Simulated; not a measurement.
**BrNO: taking an electron away**

An exercise on one series of results from a longer session: the logs are not shown, and one member is left open.

Computed with an electronic-structure code, Gaussian basis. Level: unrestricted cation, the program's frozen cores in correlated methods.

The runs, in order: UKS PBE-D4/def2-TZVPP; UKS r2SCAN-D4/def2-TZVPP; UKS PBE0-D4/def2-TZVPP; UKS B3LYP-D4/def2-TZVPP; UKS wB97X-V/def2-TZVPP; UKS wB97M-V/def2-TZVPP; UKS B2PLYP/def2-TZVPP; UHF-CCSD(T)/def2-TZVPP; UHF-MP2/def2-QZVPP; extrapolation to the limit; then −ε(HOMO) from the neutral's earlier runs with LDA (SPW92), PBE-D4, revPBE-D4, BLYP-D4, r2SCAN-D4, B97M-V, PBE0-D4, B3LYP-D4, r2SCANh-D4, r2SCAN0-D4, HSE06-D4, BHLYP-D4, CAM-B3LYP-D4, LC-ωPBE, ωB97X-V, ωB97M-V.

## Structure used throughout

An earlier PBE0-D4 in a triple-zeta def2 set relaxation fixed the geometry.

SMILES `O=NBr`, 3 atoms, charge 0, spin multiplicity 1.

Atoms are counted from 1 here; the program's logs count them from 0.

Bond lengths: O1–N2 1.126 Å, N2–Br3 2.117 Å. Angles: O1–N2–Br3 114.9°.

The first run:

in.yaml reads:

```yaml
crystal:
  periodic: [false, false, false]
  atoms:
    - {symbol: O, position_ang: [0.942060, -0.646173, 0.448748]}
    - {symbol: N, position_ang: [-0.044642, -0.636516, -0.092775]}
    - {symbol: Br, position_ang: [-0.897418, 1.282689, -0.355972]}
basis:
  gaussian: {orbitals: def2-TZVPP}
total_charge: 1
magnetization: {spin_polarized: true, initial_magnetization: 1}
hamiltonian: {xc: pbe, dispersion: d4}
```

Command:

```console
> dft run in.yaml --threads 4 --pin off --events-out ev --progress --plain --max-ram 10444MiB
```

Among the steps run: Cation, UKS PBE-D4/def2-TZVPP; Cation, UKS r2SCAN-D4/def2-TZVPP; Cation, UKS PBE0-D4/def2-TZVPP; Cation, UKS B3LYP-D4/def2-TZVPP; Cation, UKS wB97X-V/def2-TZVPP; Cation, UKS wB97M-V/def2-TZVPP; Cation, UKS B2PLYP (frozen core)/def2-TZVPP; Cation, UHF-CCSD(T)/def2-TZVPP; Cation, UHF-MP2/def2-QZVPP.

One table of the session follows, with a row left open; its other results are not shown here.

Orbital estimates, from the neutral's runs:

| functional | −ε(HOMO) (eV) |
| --- | --- |
| LDA (SPW92) | 7.10 |
| PBE-D4 | 6.91 |
| revPBE-D4 | 6.84 |
| BLYP-D4 | 6.77 |
| r2SCAN-D4 | 7.21 |
| B97M-V | 7.24 |
| PBE0-D4 | 8.15 |
| B3LYP-D4 | 7.93 |
| r2SCANh-D4 | 7.67 |
| r2SCAN0-D4 | 8.35 |
| HSE06-D4 | 7.75 |
| BHLYP-D4 | 9.26 |
| CAM-B3LYP-D4 | ? |
| LC-ωPBE | 10.59 |
| ωB97X-V | 10.30 |
| ωB97M-V | 10.20 |

Estimate the missing values for CAM-B3LYP-D4.

As computed: −ε(HOMO) (eV): 9.41. In the column «−ε(HOMO) (eV)» it lies between BHLYP-D4 (9.26) and ωB97M-V (10.20).

Timing: 27 of the runs behind this (inputs of 3 atoms) took 0.35 to 62 s of wall time each (median 1.4 s), on 4 threads of Arm Neoverse V1. Among them: revPBE-D4/def2-TZVPP single point, 0.45 s; LC-wPBE/def2-TZVPP single point, 0.7 s; r2SCAN0-D4/def2-TZVPP single point, 1.3 s; wB97M-V/def2-TZVPP single point, 2.3 s; wB97X-V/def2-TZVPP, 10 s; MP2/def2-QZVPP, 62 s. The times give a sense of scale, and aren't a controlled comparison. The hosts were shared, and the program was a development build.
